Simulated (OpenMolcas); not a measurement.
# Re⁴⁺ among point charges: CASSCF and CASPT2 levels and susceptibility

Aim: the splitting of the states of Re⁴⁺ in the field of 6 point charges, its lowest levels with spin-orbit coupling and its magnetic susceptibility.

Program: OpenMolcas 26.06. Level of theory: state-averaged CASSCF and CASPT2, spin-orbit coupling by RASSI with atomic mean-field integrals. These are calculated values, not measurements, unless marked.

### Step 1. The system

```
Species                           : Re⁴⁺ (rhenium, Z = 75, 71 electrons)
Basis                             : ANO-RCC-VDZP [7s6p4d2f1g], 68 functions
Scalar Hamiltonian                : DKH2, point nucleus
Inactive shells                   : 1s 2s 2p 3s 3p 3d 4s 4p 4d 4f 5s 5p
Active space                      : 3 electrons in 5 orbitals (5d)
Some configurations of this space : 5d³
Orbitals                          : optimised for each spin and parity, averaged over all roots
```

Outer shells as boxes (Hund's rule):

5d3
```
5d [↑ ][↑ ][↑ ][  ][  ]
```

The ion sits among 6 point charges of -1.5 e arranged as an octahedron (Oh), 2.33 Å from the ion.

The work runs as a chain of OpenMolcas steps in one folder; each step below is one input file. Labels, J, g values, rates, χT and fits are worked out afterwards by a script from the matrices that RASSI stores. The input lists half of the charges; inversion (Group=XYZ) makes the rest.

### Step 2. Basis and integrals

The input, a.inp:

```
&GATEWAY
Coord
1

Re 0.0 0.0 0.0
Basis=ANO-RCC-VDZP
Group=XYZ
NoMove
AngMom=0.0 0.0 0.0
AMFI
XField
3 Angstrom 0
2.330000 0.000000 0.000000 -1.500000
0.000000 2.330000 0.000000 -1.500000
0.000000 0.000000 2.330000 -1.500000
&SEWARD
```

Started as:

```console
$ OMP_NUM_THREADS=1 MOLCAS_MEM=1689 MOLCAS_PROJECT=a pymolcas a.inp > a.log
```

The log of the run:

```text
Basis set label: RE.ANO-RCC...7S6P4D2F1G.

      Electronic valence basis set:
      ------------------
      Associated Effective Charge  75.000000 au
      Associated Actual Charge     75.000000 au
      Nuclear Model: Point charge

      Shell  nPrim  nBasis  Cartesian Spherical Contaminant
         s      24       7        X
         p      21       6        X
         d      15       4                 X
         f      11       2                 X
         g       4       1                 X
                  Relativistic Douglas-Kroll-Hess integrals:
                    - DKH order of Hamiltonian: 2
                    - DKH order of Properties : 0
                  Atomic mean-field integrals
```

### Step 3. Reference wave functions, quartets of even parity, 10 roots

The input, a.inp:

```
&RASSCF
FileOrb=start.orb
Symmetry=1
Spin=4
nActEl=3 0 0
Inactive=15 19
Ras2=5 0
CIRoot=10 10 1
SDav=10
CIMx=300
Iter=120 100
PrWF=0.3
OrbListing=Nothing
MaxOrb=0
>>> COPY $Project.JobIph JOB001
```

start.orb holds the contracted functions of the basis, ordered by shell, or the orbitals of the step before.

The log of the run, shortened:

```text
[...]
      Number of active orbitals                  5
[...]
      Spin quantum number                      1.5
[...]
      Active orbitals                            5   0
[...]
      Number of CSFs                            10
      Number of root(s) required                10
[...]
      Convergence after  9 iterations
[...]
      Natural orbitals and occupation numbers for root  1
      sym 1:   1.000000   1.000000   0.000000   1.000000  -0.000000
      Natural orbitals and occupation numbers for root  2
      sym 1:   1.000000   0.201933   0.798067   0.798067   0.201933
      Natural orbitals and occupation numbers for root  3
      sym 1:   0.070886   1.000000   0.070886   0.929114   0.929114
::    RASSCF root number  1 Total energy: -16681.54548007
::    RASSCF root number  2 Total energy: -16681.52266001
::    RASSCF root number  3 Total energy: -16681.52266001
[...]
::    RASSCF root number  7 Total energy: -16681.50607853
::    RASSCF root number  8 Total energy: -16681.45967893
::    RASSCF root number  9 Total energy: -16681.45967893
::    RASSCF root number 10 Total energy: -16681.45967893
```

### Step 4. CASSCF: doublets of even parity, 40 roots

The input, a.inp:

```
&RASSCF
FileOrb=start.orb
Symmetry=1
Spin=2
nActEl=3 0 0
Inactive=15 19
Ras2=5 0
CIRoot=40 40 1
SDav=40
CIMx=300
Iter=120 100
PrWF=0.3
OrbListing=Nothing
MaxOrb=0
>>> COPY $Project.JobIph JOB002
```

The log of the run, shortened:

```text
[...]
      Number of active orbitals                  5
[...]
      Spin quantum number                      0.5
[...]
      Active orbitals                            5   0
[...]
      Number of CSFs                            40
      Number of root(s) required                40
[...]
      Convergence after  7 iterations
[...]
      Natural orbitals and occupation numbers for root  1
      sym 1:   0.921719   1.003621   0.076971   0.042359   0.955330
      Natural orbitals and occupation numbers for root  2
      sym 1:   0.998728   0.916825   0.042359   0.076971   0.965117
      Natural orbitals and occupation numbers for root  3
      sym 1:   0.959322   0.972646   0.069125   0.088272   0.910635
::    RASSCF root number  1 Total energy: -16681.47649214
::    RASSCF root number  2 Total energy: -16681.47649214
::    RASSCF root number  3 Total energy: -16681.47352927
[...]
::    RASSCF root number 27 Total energy: -16681.40509664
::    RASSCF root number 28 Total energy: -16681.40509664
::    RASSCF root number 29 Total energy: -16681.38719520
::    RASSCF root number 30 Total energy: -16681.38474129
```

### Step 5. RASSI: spin-orbit coupling between the states

The input, a.inp:

```
&RASSI
NrOfJobIphs=2 10 40
1 2 3 4 5 6 7 8 9 10
1 2 3 4 5 6 7 8 9 10 11 12 13 14 15 16 17 18 19 20 21 22 23 24 25 26 27
28 29 30 31 32 33 34 35 36 37 38 39 40
IphNames
JOB001
JOB002
EJob
SpinOrbit
DIPRint=1.0
SOCoupling=1000.0
Subsets=2
Property=9
'ANGMOM' 1 'ANGMOM' 2 'ANGMOM' 3 'MLTPL  1' 1 'MLTPL  1' 2 'MLTPL  1' 3
'AMFI' 1 'AMFI' 2 'AMFI' 3
SOProperty=3
'ANGMOM' 1 'ANGMOM' 2 'ANGMOM' 3
```

The log of the run:

```text
SPIN-FREE ENERGIES:
  (Shifted by EMIN (a.u.) =     -16681.5454800672)

 SF State       Relative EMIN(au)   Rel lowest level(eV)    D:o, cm**(-1)      L_eff

     1             0.0000000000        0.0000000000              0.0000         3.0
     2             0.0228200544        0.6209653156           5008.4230         3.0
     3             0.0228200544        0.6209653156           5008.4230         3.0
     4             0.0228200544        0.6209653156           5008.4230         3.0
     5             0.0394015338        1.0721703539           8647.6371         2.9
     6             0.0394015338        1.0721703539           8647.6371         2.9
     7             0.0394015338        1.0721703539           8647.6371         2.9
    11             0.0689879260        1.8772571006          15141.0996         4.0
    12             0.0689879260        1.8772571006          15141.0996         4.0
    13             0.0719508016        1.9578810537          15791.3757         4.1
    14             0.0719508016        1.9578810537          15791.3757         4.1
    15             0.0719508016        1.9578810537          15791.3757         4.1
    16             0.0833221919        2.2673123461          18287.1073         4.0
     8             0.0858011349        2.3347678216          18831.1724         1.1
     9             0.0858011349        2.3347678216          18831.1724         1.1
    10             0.0858011349        2.3347678216          18831.1724         1.1
    17             0.0872646044        2.3745908571          19152.3669         3.7
    18             0.0872646044        2.3745908571          19152.3669         3.7
    19             0.0872646044        2.3745908571          19152.3669         3.7
    20             0.0961663520        2.6168197486          21106.0747         4.6
    21             0.0961663520        2.6168197486          21106.0747         4.6
    22             0.0961663520        2.6168197486          21106.0747         4.6
    23             0.0980758593        2.6687800883          21525.1631         4.0
    24             0.0980758593        2.6687800883          21525.1631         4.0
    25             0.0980758593        2.6687800883          21525.1631         4.0
    26             0.1056497869        2.8748771572          23187.4480         3.9
    27             0.1056497869        2.8748771572          23187.4480         3.9
    28             0.1134319368        3.0866402450          24895.4325         3.4
    29             0.1134319368        3.0866402450          24895.4325         3.4
    30             0.1134319368        3.0866402450          24895.4325         3.4
    31             0.1207987220        3.2871006837          26512.2550         4.8
    32             0.1207987220        3.2871006837          26512.2550         4.8
    33             0.1207987220        3.2871006837          26512.2550         4.8
    34             0.1253322934        3.4104654435          27507.2589         3.2
    35             0.1253322934        3.4104654435          27507.2589         3.2
    36             0.1253322934        3.4104654435          27507.2589         3.2
    37             0.1403834263        3.8200276361          30810.6007         3.6
    38             0.1403834263        3.8200276361          30810.6007         3.6
    39             0.1582848709        4.3071507594          34739.5137         3.0
    40             0.1607387778        4.3739249664          35278.0840         3.0
Eigenvalues of complex Hamiltonian:
   -----------------------------------
  (Shifted by EMIN (a.u.) =     -16681.5454800672)

 SO State       Relative EMIN(au)   Rel lowest level(eV)    D:o, cm**(-1)     J-value

     1            -0.0313127701        0.0000000000              0.0000         1.4
     2            -0.0313127701        0.0000000001              0.0000         1.5
     3            -0.0313127701        0.0000000000              0.0000         1.3
     4            -0.0313127701        0.0000000001              0.0000         1.5
     5            -0.0040437332        0.7420282966           5984.8618         2.0
     6            -0.0040437332        0.7420282966           5984.8618         2.0
     7            -0.0040437332        0.7420282965           5984.8618         2.0
     8            -0.0040437332        0.7420282965           5984.8618         2.0
     9             0.0030580795        0.9352784657           7543.5296         2.1
    10             0.0030580795        0.9352784657           7543.5296         2.1
    11             0.0176032592        1.3310729682          10735.8275         2.9
    12             0.0176032592        1.3310729683          10735.8275         2.8
    13             0.0176032592        1.3310729682          10735.8275         2.9
    14             0.0176032592        1.3310729683          10735.8275         2.8
    15             0.0178340116        1.3373520604          10786.4718         2.8
    16             0.0178340116        1.3373520604          10786.4718         2.8
    17             0.0253895289        1.5429481614          12444.7162         2.7
    18             0.0253895289        1.5429481614          12444.7162         2.7
    19             0.0304357024        1.6802615360          13552.2232         3.4
    20             0.0304357024        1.6802615360          13552.2232         3.4
    21             0.0304357024        1.6802615361          13552.2232         2.9
    22             0.0304357024        1.6802615361          13552.2232         2.9
    23             0.0349105285        1.8020277581          14534.3341         2.9
    24             0.0349105285        1.8020277580          14534.3341         3.3
    25             0.0349105285        1.8020277580          14534.3341         3.3
    26             0.0349105285        1.8020277581          14534.3341         2.9
    27             0.0425613137        2.0102162298          16213.4873         3.3
    28             0.0425613137        2.0102162298          16213.4873         3.3
    29             0.0504039578        2.2236254480          17934.7488         2.3
    30             0.0504039578        2.2236254481          17934.7488         2.5
    31             0.0504039578        2.2236254480          17934.7488         2.3
    32             0.0504039578        2.2236254481          17934.7488         2.5
    33             0.0515310231        2.2542944570          18182.1110         1.8
    34             0.0515310231        2.2542944570          18182.1110         1.8
    35             0.0659402739        2.6463901440          21344.5760         3.2
    36             0.0659402739        2.6463901440          21344.5760         3.2
    37             0.0659402739        2.6463901438          21344.5760         3.1
    38             0.0659402739        2.6463901438          21344.5760         3.1
    39             0.0710622658        2.7857666439          22468.7233         2.6
    40             0.0710622658        2.7857666439          22468.7233         2.6
    41             0.0747727335        2.8867336151          23283.0768         3.4
Weights of the five most important spin-orbit-free states for each spin-orbit state.

 SO State  Total energy (au)           Spin-free states, spin, and weights
 -------------------------------------------------------------------------------------------------------
    1        -0.031313       1 1.5  0.4254    4 1.5  0.1647    3 1.5  0.0999    2 1.5  0.0780    6 1.5  0.0392
    2        -0.031313       1 1.5  0.4254    2 1.5  0.1620    3 1.5  0.1431    5 1.5  0.0394    7 1.5  0.0387
    3        -0.031313       1 1.5  0.4254    4 1.5  0.1928    3 1.5  0.0864    2 1.5  0.0635    6 1.5  0.0388
    4        -0.031313       1 1.5  0.4254    2 1.5  0.1533    3 1.5  0.1276    4 1.5  0.0618    6 1.5  0.0376
    5        -0.004044       1 1.5  0.2004    4 1.5  0.1735    3 1.5  0.1314    7 1.5  0.1173    2 1.5  0.1018
    6        -0.004044       1 1.5  0.2004    4 1.5  0.1734    3 1.5  0.1320    7 1.5  0.1171    2 1.5  0.1013
    7        -0.004044       1 1.5  0.2004    2 1.5  0.1693    3 1.5  0.1398    6 1.5  0.1104    5 1.5  0.1077
    8        -0.004044       1 1.5  0.2004    2 1.5  0.1698    3 1.5  0.1391    6 1.5  0.1114    5 1.5  0.1065
    9         0.003058       2 1.5  0.2165    4 1.5  0.2165    3 1.5  0.2165    6 1.5  0.1018    7 1.5  0.1018
   10         0.003058       2 1.5  0.2165    4 1.5  0.2165    3 1.5  0.2165    6 1.5  0.1018    7 1.5  0.1018
   11         0.017603       1 1.5  0.2460    4 1.5  0.1616    2 1.5  0.1192    3 1.5  0.1084    7 1.5  0.0960
   12         0.017603       1 1.5  0.2460    3 1.5  0.1511    2 1.5  0.1403    4 1.5  0.0979    6 1.5  0.0950
```

These steps took 13 s in all on 1 thread, shared host.

Spin-free states, with their symmetry labels:

| state | degeneracy | E (cm-1) | free-ion L (%) |
| --- | --- | --- | --- |
| 4A2 | 1 | 0 | F (100) |
| 4T2 | 3 | 5008 | F (100) |
| 4T1 | 3 | 8648 | F (96) |
| 2E | 2 | 15141 | G (73) |
| 2T1 | 3 | 15791 | G (63) |
| 2A1 | 1 | 18287 | G (100) |
| 4T1 | 3 | 18831 | P (96) |
| 2T2 | 3 | 19152 | G (73) |
| 2T2 | 3 | 21106 | H (72) |
| 2T1 | 3 | 21525 | H (51) |
| 2E | 2 | 23187 | H (53) |
| 2T1 | 3 | 24895 | P (51) |
| 2T1 | 3 | 26512 | H (80) |
| 2T2 | 3 | 27507 | D (65) |
| 2E | 2 | 30811 | D (44) |
| 2A2 | 1 | 34740 | F (100) |
| 2T2 | 3 | 35278 | F (95) |
| 2T1 | 3 | 37227 | F (94) |
| 2E | 2 | 53160 | D (99) |
| 2T2 | 3 | 54695 | D (96) |

With spin-orbit coupling:

| E (cm-1) | Degeneracy | Label | 2S+1 | g |
| --- | --- | --- | --- | --- |
| 0.0 | 4 | Γ8 | 4 |  |
| 5985 | 4 | Γ8 | 4 |  |
| 7544 | 2 | Γ7 | 4 | 0.41 0.41 0.41 |
| 10736 | 4 | Γ8 | 4 |  |
| 10786 | 2 | Γ6 | 4 | 2.88 2.88 2.88 |
| 12445 | 2 | Γ7 | 4 | 2.33 2.33 2.33 |
| 13552 | 4 | Γ8 | 4 |  |
| 14534 | 4 | Γ8 | 4 |  |
| 16213 | 2 | Γ6 | 4 | 4.27 4.27 4.27 |
| 17935 | 4 | Γ8 | 4 |  |
| 18182 | 2 | Γ6 | 2 | 1.72 1.72 1.72 |
| 21345 | 4 | Γ8 | 2 |  |
| 22469 | 2 | Γ6 | 2 | 1.00 1.00 1.00 |
| 23283 | 4 | Γ8 | 2 |  |
| 24456 | 2 | Γ7 | 2 | 2.48 2.48 2.48 |
| 24878 | 4 | Γ8 | 2 |  |
| 25608 | 2 | Γ6 | 2 | 3.09 3.09 3.09 |
| 25853 | 2 | Γ7 | 4 | 2.57 2.57 2.57 |
| 26038 | 4 | Γ8 | 4 |  |
| 29720 | 2 | Γ6 | 2 | 1.58 1.58 1.58 |
| 30118 | 4 | Γ8 | 2 |  |
| 30624 | 2 | Γ7 | 2 | 3.61 3.61 3.61 |
| 30724 | 4 | Γ8 | 2 |  |
| 32292 | 4 | Γ8 | 2 |  |

Principal g values are given for doublets only; a zero marks a field direction without first-order Zeeman splitting.

Powder χT (cm³ K/mol): 0.11 at 2 K, 0.11 at 5 K, 0.11 at 10 K, 0.11 at 20 K, 0.11 at 50 K, 0.12 at 100 K, 0.13 at 150 K, 0.13 at 200 K, 0.14 at 250 K, 0.15 at 300 K.

A ligand-field fit to the states below 45000 cm-1 gives 10Dq = 5205 cm-1, B = 820 cm-1 and C = 3372 cm-1 (C/B = 4.11), with a deviation of 74 cm-1.

Orbitals of the lowest block (energies include the constant potential of the surroundings):

| shell | space | energy (hartree) | mean occupation | ⟨r²⟩ (bohr²) |
| --- | --- | --- | --- | --- |
| 1s | inactive | -2642.4954 | 2.000 | 0.000416 |
| 2s | inactive | -463.4026 | 2.000 | 0.00679 |
| 2p | inactive | -406.0505 | 6.000 | 0.00563 |
| 3s | inactive | -109.3134 | 2.000 | 0.0443 |
| 3p | inactive | -91.9865 | 6.000 | 0.0450 |
| 3d | inactive | -71.4818 | 10.000 | 0.0377 |
| 4s | inactive | -23.7196 | 2.000 | 0.220 |
| 4p | inactive | -17.9024 | 6.000 | 0.248 |
| 4d | inactive | -10.2932 | 10.000 | 0.290 |
| 4f | inactive | -1.8217 | 14.000 | 0.403 |
| 5s | inactive | -3.2831 | 2.000 | 1.23 |
| 5p | inactive | -1.6717 | 6.000 | 1.60 |
| 5d | RAS2 |  | 3.000 | 3.01 |

### Step 6. CASPT2: IPEA 0.25, imaginary shift 0.1 (closed shells correlated: 5s 5p)

The input, a.inp:

```
>>> COPY JOB001 $Project.JobIph
&CASPT2
Multistate=10 1 2 3 4 5 6 7 8 9 10
NoMult
Frozen=14 16
IPEA=0.25
Imaginary=0.1
MaxIter=60
WThr=0.0 0.3 0.05
PrWF=0.5
NoMix
>>> COPY JOB002 $Project.JobIph
&CASPT2
Multistate=40 1 2 3 4 5 6 7 8 9 10 11 12 13 14 15 16 17 18 19 20 21 22
23 24 25 26 27 28 29 30 31 32 33 34 35 36 37 38 39 40
NoMult
Frozen=14 16
IPEA=0.25
Imaginary=0.1
MaxIter=60
WThr=0.0 0.3 0.05
PrWF=0.5
NoMix
```

The log of the run, shortened:

```text
[...]
      Active orbitals                            5   0
[...]
      E2 (Variational):          -0.1739368470
      Total energy:          -16681.7194169143
[...]
::    CASPT2 Root  1     Total energy: -16681.71941691
::    CASPT2 Root  2     Total energy: -16681.69712304
[...]
::    CASPT2 Root 27     Total energy: -16681.58387301
::    CASPT2 Root 28     Total energy: -16681.58367844
::    CASPT2 Root 29     Total energy: -16681.57534579
::    CASPT2 Root 30     Total energy: -16681.57292582
```

This run took 6.1 s in all on 1 thread, shared host.

SS-CASPT2: lowest energy less the reference's lowest, -0.1739 hartree; reference weights 0.961 to 0.972.

States without spin-orbit coupling:

| state | degeneracy | E (cm-1) | free-ion L (%) |
| --- | --- | --- | --- |
| 4A2 | 1 | 0 | F (100) |
| 4T2 | 3 | 4915 | F (100) |
| 4T1 | 3 | 8694 | F (96) |
| 2E | 2 | 13857 | G (73) |
| 2T1 | 3 | 14505 | G (63) |
| 2A1 | 1 | 16880 | G (100) |
| 4T1 | 3 | 17262 | P (96) |
| 2T2 | 3 | 17396 | G (73) |
| 2T1 | 3 | 19862 | H (51) |
| 2T2 | 3 | 19928 | H (72) |
| 2E | 2 | 21484 | H (53) |
| 2T1 | 3 | 22618 | P (51) |
| 2T2 | 3 | 25755 | D (65) |
| 2T1 | 3 | 25798 | H (80) |
| 2E | 2 | 29770 | D (44) |
| 2A2 | 1 | 31620 | F (100) |
| 2T2 | 3 | 32157 | F (95) |
| 2T1 | 3 | 34258 | F (94) |
| 2E | 2 | 48542 | D (99) |
| 2T2 | 3 | 50528 | D (96) |

With spin-orbit coupling:

```
E (cm-1)  Degeneracy  Label  2S+1               g
       0           4     Γ8     4                
    6060           4     Γ8     4                
    7660           2     Γ7     4  0.37 0.37 0.37
   10760           2     Γ6     4  2.85 2.85 2.85
   10790           4     Γ8     4                
   12440           2     Γ7     4  2.28 2.28 2.28
   12970           4     Γ8     2                
   14120           4     Γ8     4                
   15860           2     Γ6     4  4.09 4.09 4.09
   16840           4     Γ8     4                
   16940           2     Γ6     2  1.85 1.85 1.85
   20760           4     Γ8     2                
   21440           2     Γ6     2  1.19 1.19 1.19
   22560           4     Γ8     2                
   23170           2     Γ7     2  2.46 2.46 2.46
   23810           4     Γ8     2                
   24470           2     Γ7     4  2.52 2.52 2.52
   24540           2     Γ6     2  3.12 3.12 3.12
   24710           4     Γ8     4                
   28350           2     Γ6     2  1.43 1.43 1.43
   29070           4     Γ8     2                
   29450           4     Γ8     2                
   29580           2     Γ7     2  3.61 3.61 3.61
   30960           4     Γ8     2
```

Powder χT (cm³ K/mol): 0.11 at 2 K, 0.11 at 5 K, 0.11 at 10 K, 0.11 at 20 K, 0.11 at 50 K, 0.12 at 100 K, 0.12 at 150 K, 0.13 at 200 K, 0.14 at 250 K, 0.14 at 300 K.

### Step 7. The methods side by side

A. CASSCF
B. SS-CASPT2, IPEA 0.25, imaginary shift 0.1 (closed shells correlated: 5s 5p)

| method | ground state | first state of that spin (cm-1) | first gap with spin-orbit (cm-1) | χT at 300 K |
| --- | --- | --- | --- | --- |
| A | 4A2 | 4T2 5008 | 5984.9 | 0.15 |
| B | 4A2 | 4T2 4915 | 6061.4 | 0.14 |

### Step 8. Results

| quantity | value |
| --- | --- |
| method | SS-CASPT2, IPEA 0.25, imaginary shift 0.1 (closed shells correlated: 5s 5p) |
| spin-free ground state | 4A2, 1-fold in its orbital part |
| first state of the same spin within the active space | 4T2 at 4920 cm⁻¹ |
| lowest level | 4-fold Γ8 |
| next level | 6061.4 cm⁻¹ |
| χT at 300 K | 0.14 cm³ K/mol |
| effective moment at 300 K | 1.07 μB |

Cost by method:

| method | time of its own steps | time with the reference |
| --- | --- | --- |
| A. CASSCF | 13 s | 13 s |
| B. SS-CASPT2, IPEA 0.25, imaginary shift 0.1, +5s 5p | 6.1 s | 19 s |

Times are of one thread on a shared host.

The spin-free ground state (4A2) comes to 100 % from free-ion F terms and keeps the highest spin of the shell. χT at 300 K is 0.14, against 1.88 cm³ K/mol for the spin alone, so spin-orbit coupling lowers it. CASPT2 does not keep the components of a term degenerate, and the means are used. The field of point charges can differ much from that of real complexes. This is an electrostatic model: the charges have no orbitals.
